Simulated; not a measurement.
# IrRu: a trial structure relaxed, part 2 of 2

The task: take a trial cell of IrRu to zero force and stress.

DFT PBE, scalar-relativistic, plane waves, PAW.

**5. Full relaxation**

The end of the coarse run is made exact in the group found at a tolerance of 0.06 Å and reduced to its primitive cell.

input.yaml reads:

```yaml
crystal:
  lattice:
    - [3.3007891721, 0.0, 0.0]
    - [0.0, 3.3007891721, 0.0]
    - [0.0, 0.0, 2.6901499535]
  atoms:
    - { symbol: Ru, position: [0.5, 0.5, 0.0], spin: 0.76 }
    - { symbol: Ir, position: [0.0, 0.0, 0.5], spin: 0.25 }
basis:
  ecutwfc: 420
kpoints:
  mp_grid: { grid: [16, 16, 20] }
hamiltonian:
  xc: pbe
scf:
  occupations: { method: gaussian, width: 0.1 }
output:
  forces: true
  stress: true
  eigenvalues: true
  populations: true
magnetization:
  spin_polarized: true
relax:
  adjacent_minimum: "off"
  f_tol: 0.01
  max_steps: 80
  cell: { stress_tol: 0.05 }
```

Started as:

```sh
dft run input.yaml --threads 1 --pin off --max-ram 2560MiB --backend cpu --events-out ev --progress --plain --runs-dir out
```

Log, shortened:

```text
Warning: RAYON_NUM_THREADS=1 ignored (pool sized by the plan → 1); use --threads N
[...]
Pseudopotentials: kind: paw
Pseudopotential: Ru, paw, valence charge 16, recommended cutoff 420 eV (normal), Ru.paw
Pseudopotential: Ir, paw, valence charge 17, recommended cutoff 420 eV (normal), Ir.paw
Functional definition: PBE
[...]
Crystal: 2 atoms, lattice volume = 29.310 Å³
Basis set: ecut = 420 eV, 553 PW (Γ), exchange–correlation on 48×48×36 points (8 copies of the dense FFT grid, shifted against one another)
Bands: 22, of which v1, the nominal top of the filled ones, is band 17 counted from 1 (16 counted from 0)
Symmetry: 16 space group operations
Space group: P4/mmm (ITA 123), of the structure as read, at distance tolerance 3.1e-5 Å
Magnetic group: BNS 123.339 (UNI 999), of the structure as read, at distance tolerance 3.1e-5 Å
k-points: 495 of 5120
[...]
Starting moments: Σ|m| = 1.01 μB on 2 of 2 sites
[...]
        0.000000       0.001663       0.000000
        0.000000       0.000000       0.030073
  P = ⅓ Tr σ = 0.0111 GPa (0.111 kbar)
--- Band table (eV; the first three rows and the last of 990) ---
[... band rows left out ...]
[...]
--- Relaxed structure (3 steps of the walk, 2 accepted, 1 SCFs on fresh bases) ---
  F+E_penalty+E_count = -17813.19424877 eV   max|allowed force component| = 2.367e-29 eV/Å   (the final SCF, on the basis selected at the relaxed cell)
  cell:  # Å, volume = 29.3720 Å³
    - [3.301674410102207, -4.1236732636869504e-34, -1.6494693054747802e-33]
    - [-4.1236732636869504e-34, 3.301674410102207, 4.1236732636869504e-34]
    - [-1.3443208711811132e-33, 3.360802177952783e-34, 2.6944180907104056]
  atoms:
    - { symbol: Ru, position: [0.5000000000000001, 0.5000000000000001, -4.276423536147513e-50] }
    - { symbol: Ir, position: [5.55555381356316e-37, 2.1367514667547326e-38, 0.5] }
--- Löwdin populations: 2 sites ---
  site symbol       q [e]    m [muB]
     0     Ru     16.0063     0.6118
     1     Ir     16.7223     0.2061
  spilling = 0.008225 (of n_electrons = 33.000000)
```

It took 94 s on 1 thread of Intel Xeon 6975P-C (Granite Rapids), shared host; peak memory 0.8 GiB.

Step by step:

```
step  E - E(step 1) (eV/cell)  largest force component (eV/Å)  pressure (GPa)  volume (Å³)
   1                   0.0000                          0.0000            0.67        29.31
   2                   0.0002                          0.0000           -0.94        29.47
   3                  -0.0002                          0.0000            0.01        29.37
   4                  -0.0002                          0.0000            0.01        29.37
```

Step 1 is the start. Step 4 repeats the geometry before it on a plane-wave basis chosen anew for that cell, so its energy need not be comparable with the rows above. Step 2 was tried and not accepted.

|  | before | after | change |
| --- | --- | --- | --- |
| a (Å) | 3.301 | 3.302 | 0.0 % |
| b (Å) | 3.301 | 3.302 | 0.0 % |
| c (Å) | 2.690 | 2.694 | +0.2 % |
| volume (Å³/atom) | 14.65 | 14.69 | +0.2 % |
| shortest distance (Å) | 2.690 | 2.694 | +0.2 % |
| space group (0.01 Å) | P4/mmm | P4/mmm | same |

The run keeps the 16 symmetry operations of the start, so it could not have lowered the symmetry.

By site:

```csv
atom,moment in the atom's sphere (μB),Löwdin electrons
Ru1,0.58,16.01
Ir2,0.19,16.72
```

The Löwdin counts miss 0.27 of the 33 electrons, which the atomic orbitals do not span, so they are no charges.

**6. Changing settings: mp_grid.grid [13, 13, 16], mixing.algorithm broyden, mixing.beta 0.7, mixing.ndim 16**

input.yaml reads:

```yaml
crystal:
  lattice:
    - [3.3016744101, 0.0, 0.0]
    - [0.0, 3.3016744101, 0.0]
    - [0.0, 0.0, 2.6944180907]
  atoms:
    - { symbol: Ru, position: [0.5, 0.5, 0.0], spin: 0.76 }
    - { symbol: Ir, position: [0.0, 0.0, 0.5], spin: 0.25 }
basis:
  ecutwfc: 420
kpoints:
  mp_grid: { grid: [13, 13, 16] }
hamiltonian:
  xc: pbe
scf:
  occupations: { method: gaussian, width: 0.1 }
  mixing: { algorithm: broyden, beta: 0.7, ndim: 16 }
output:
  forces: true
  eigenvalues: true
  stress: true
magnetization:
  spin_polarized: true
```

Started as:

```sh
dft run input.yaml --threads 1 --pin off --max-ram 2560MiB --backend cpu --events-out ev --progress --plain --runs-dir out
```

Log, shortened:

```text
Warning: RAYON_NUM_THREADS=1 ignored (pool sized by the plan → 1); use --threads N
[...]
[... 4 set-up lines as earlier in the session ...]
[...]
Crystal: 2 atoms, lattice volume = 29.372 Å³
Basis set: ecut = 420 eV, 553 PW (Γ), exchange–correlation on 48×48×40 points (8 copies of the dense FFT grid, shifted against one another)
Bands: 22, of which v1, the nominal top of the filled ones, is band 17 counted from 1 (16 counted from 0)
[... 2 set-up lines as earlier in the session ...]
Magnetic group: BNS 123.339 (UNI 999), of the structure as read, at distance tolerance 3.1e-5 Å
k-points: 252 of 2704
[...]
Starting moments: Σ|m| = 1.01 μB on 2 of 2 sites
[...]
SCF converged after 12 iterations
Magnetization: 0.8650 μB (16.9325 up, 16.0675 down)
Absolute magnetization: 0.8676 μB (∫|ρ↑−ρ↓|, with the PAW one-centre terms)
Spin contamination: 0.0080 ħ² per cell (⟨S²⟩ above its minimum at these occupations)
Per-site moments (μB) at R_I (Å): [(0.6078545044648234, 1.1114474624137503), (0.2042792650396615, 1.1114474624137503)]
Free energy (F): -17813.193954 eV
[...]
E sigma→0 (E₀):  -17813.187109 eV
Entropy (-TS):   -0.013690 eV (-6.845 meV/atom)
Fermi energy:    22.847293 eV
[...]
--- Forces (eV/Å), atoms counted from 1 ---
  atom   1  Ru     0.00000000    -0.00000000     0.00000000
  atom   2  Ir    -0.00000000     0.00000000     0.00000000
[...]
--- Stress (GPa, compression-positive) ---
        0.147250       0.000000       0.000000
        0.000000       0.147250       0.000000
        0.000000       0.000000       0.000549
  P = ⅓ Tr σ = 0.0983 GPa (0.983 kbar)
--- Band table (eV; the first three rows and the last of 504) ---
[... band rows left out ...]
[...]
```

Wall time 15 s (1 thread of Intel Xeon 6975P-C (Granite Rapids), shared host); peak memory 0.56 GiB.

```csv
run,ending,energy change,pressure (GPa),gap (eV),abs. moment (μB),force (eV/Å),cycles,time
step 5,converged,0,0.0,0.00,0.82,0.00,-,94 s
variant,converged,+0.1 meV/atom,0.1,0.00,0.87,0.00,12,15 s
```

Changing the k-point mesh and mixing leaves the energy as it was (+0.1 meV/atom).

**7. Summary of results**

The summary covers parts 1 to 2. Changes of volume or cell count from the first structure of part 1.

| quantity | value |
| --- | --- |
| symmetry at the end (tolerance 0.05 Å) | space group P4/mmm (No. 123) |
| conventional cell | a = 3.302 Å, b = 3.302 Å, c = 2.694 Å, α = 90.00°, β = 90.00°, γ = 90.00° |
| volume | 14.69 Å³/atom |
| energy over the elements | +0.41 eV/atom |
| gap on the mesh | none (metal) |
| total moment | 0.81 μB/cell |

What this shows: The space group P4/mmm (No. 123) is kept, and the volume per atom shrinks by 0.6 % from the first guess. With a positive formation energy it can't be a ground state. No finished test with a distortion of lower symmetry is shown, so the end may be a saddle point. The runs treat Ir without spin-orbit coupling. Other magnetic orders were not searched.
